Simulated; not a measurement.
# TiAu: the cost of one run

Program: an electronic-structure code. Level of theory: DFT PBE, scalar-relativistic, plane waves, PAW. These are calculated values, not measurements.

2 further runs of the same task are left out: 1 that didn't finish, 1 set aside as unsound or not needed.

## 1. The starting structure

Symmetry: P-6m2, No. 187, hexagonal system. Conventional cell: a = 2.979 Å, b = 2.979 Å, c = 4.549 Å, α = 90.00°, β = 90.00°, γ = 120.00°. Ti (site symmetry -6m2) has 6 Au at 2.85 Å and 6 Ti at 2.98 Å as nearest neighbours. Au (site symmetry -6m2) is surrounded by 6 Ti at 2.85 Å and 6 Au at 2.98 Å.

Coordinates:

```cif
data_structure
_symmetry_space_group_name_H-M 'P-6m2'
_symmetry_Int_Tables_number 187
_cell_length_a 2.9792
_cell_length_b 2.9792
_cell_length_c 4.5487
_cell_angle_alpha 90.000
_cell_angle_beta 90.000
_cell_angle_gamma 120.000
_cell_volume 34.96
loop_
_atom_site_label
_atom_site_type_symbol
_atom_site_symmetry_multiplicity
_atom_site_Wyckoff_symbol
_atom_site_fract_x
_atom_site_fract_y
_atom_site_fract_z
_atom_site_occupancy
Ti1 Ti 1 a 0.00000 0.00000 0.00000 1
Au1 Au 1 d 0.33333 0.66667 0.50000 1
```

It goes back to an entry of the Materials Project, which need not be the stable form.

It is the result of an earlier relaxation at this level (volume 17.48 Å³/atom; gap on the mesh: none (metal), site moments up to 0.6 μB).

## 2. Zero of the scan

input.yaml

```yaml
crystal:
  lattice:
    - [2.9791791315, 0.0, 0.0]
    - [-1.4895895657, 2.5800448103, 0.0]
    - [0.0, 0.0, 4.5486686304]
  atoms:
    - { symbol: Ti, position: [0.0, 0.0, 0.0], spin: 0.62 }
    - { symbol: Au, position: [0.3333333333, 0.6666666667, 0.5] }
basis:
  ecutwfc: 420
kpoints:
  mp_grid: { grid: [24, 24, 14] }
hamiltonian:
  xc: pbe
scf:
  occupations: { method: gaussian, width: 0.15 }
output:
  forces: true
  stress: true
  eigenvalues: true
  populations: true
magnetization:
  spin_polarized: true
```

On the command line:

```console
dft run input.yaml --threads 1 --pin off --max-ram 2560MiB --backend cpu --events-out ev --progress --plain --runs-dir out
```

Q: Estimate wall time and peak memory on 1 thread of Intel Xeon 6975P-C (Granite Rapids), shared host.

About 60 s, with a peak of 0.93 GiB.
